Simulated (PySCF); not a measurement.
# C4O4: the cost of one run

Method: levels as typed in each script, gas phase, geometry from GFN2-xTB; program: PySCF 2.14.0.

1 further run of the same task is left out (it didn't finish).

### 1 The starting structure

SMILES `O=C1C(=O)C([O-])=C1[O-]`, 8 atoms, charge -2, spin multiplicity 1.

Bond lengths: O1–C2 1.263 Å, C2–C3 1.466 Å, C2–C7 1.466 Å, C3–O4 1.263 Å, C3–C5 1.466 Å, C5–O6 1.263 Å, C5–C7 1.466 Å, C7–O8 1.263 Å. Angles: O1–C2–C3 135.0°, O1–C2–C7 135.0°, C3–C2–C7 90.0°, C2–C3–O4 135.0°, C2–C3–C5 90.0°, O4–C3–C5 135.0°, C3–C5–O6 135.0°, C3–C5–C7 90.0°, O6–C5–C7 135.0°, C2–C7–C5 90.0°, C2–C7–O8 135.0°, C5–C7–O8 135.0°.

Coordinates:

```xyz
8
charge -2, multiplicity 1
O     1.6263    1.6264    0.0000
C     0.7330    0.7331    0.0000
C    -0.7331    0.7330    0.0000
O    -1.6264    1.6262    0.0000
C    -0.7330   -0.7331    0.0000
O    -1.6263   -1.6264    0.0000
C     0.7331   -0.7330    0.0000
O     1.6264   -1.6263    0.0000
```

### 2 The π active space (6-311g**)

File input.py:

```python
import numpy as np
from pyscf import gto, scf, dft, mcscf, mrpt
from pyscf.mcscf import avas

def solve(mol, dm0=None, hcore=None):
    mf = scf.ROHF(mol) if mol.spin else scf.RHF(mol)
    mf = mf.density_fit(auxbasis='def2-universal-jkfit')
    mf.conv_tol, mf.max_cycle = 1e-8, 80
    if hcore is not None:
        mf.get_hcore = lambda *args: hcore
    mf.kernel(dm0)
    if not mf.converged:
        mf = mf.newton().run(mf.mo_coeff, mf.mo_occ, max_cycle=30)
    assert mf.converged, 'SCF not converged'
    return mf

mol = gto.M(atom='''
O      1.62627     1.62639     0.00000
C      0.73304     0.73313     0.00000
C     -0.73311     0.73305     0.00000
O     -1.62644     1.62621     0.00000
C     -0.73302    -0.73311     0.00000
O     -1.62626    -1.62638     0.00000
C      0.73313    -0.73302     0.00000
O      1.62639    -1.62626     0.00000
''', basis='6-311g**', charge=-2, spin=0, verbose=4)
mf = solve(mol)
ncas, nel, orbs = avas.avas(mf, ['C 2pz', 'O 2pz'], threshold=0.5, openshell_option=3)
print('active space', nel, ncas)
assert 2 <= ncas <= 10, 'active space too large or empty'
mc = mcscf.CASSCF(mf, ncas, nel)
mc.natorb, mc.max_cycle_macro = True, 60
mc.fix_spin_(ss=mol.spin / 2 * (mol.spin / 2 + 1))
mc.kernel(orbs)
occ = mc.mo_occ[mc.ncore:mc.ncore + ncas]
print('natural occupations', occ.round(4))
e2 = mrpt.NEVPT(mc).kernel()
out = dict(c=mc.mo_coeff[:, mc.ncore:mc.ncore + ncas], occ=occ, e=mc.e_tot, e2=e2, ehf=mf.e_tot, ok=mc.converged, nel=nel, w0=abs(mc.ci).max() ** 2, dm=mc.make_rdm1())
# the other spin state at the same geometry
other = mol.copy().set(spin=2).build()
mo = scf.ROHF(other).density_fit(auxbasis='def2-universal-jkfit').run()
na = (nel + other.spin) // 2
m2 = mcscf.CASSCF(mo, ncas, (na, nel - na))
m2.natorb = True
m2.fix_spin_(ss=other.spin / 2 * (other.spin / 2 + 1))
m2.kernel(mc.mo_coeff)
e2o = mrpt.NEVPT(m2).kernel()
print('other state above this one / eV: CASSCF', (m2.e_tot - mc.e_tot) * 27.211386, 'NEVPT2', (m2.e_tot + e2o - mc.e_tot - e2) * 27.211386)
np.savez('result.npz', eo=m2.e_tot, e2o=e2o, oko=m2.converged, occo=m2.mo_occ[mc.ncore:mc.ncore + ncas], co=m2.mo_coeff[:, mc.ncore:mc.ncore + ncas], **out)
```

Started as:

```bash
OMP_NUM_THREADS=1 python input.py
```

**Question.** How long does this run take on 1 thread of Intel Xeon 6975P-C (Granite Rapids), shared host, and how much memory does it need?

About 66 s, with a peak of 0.43 GiB.
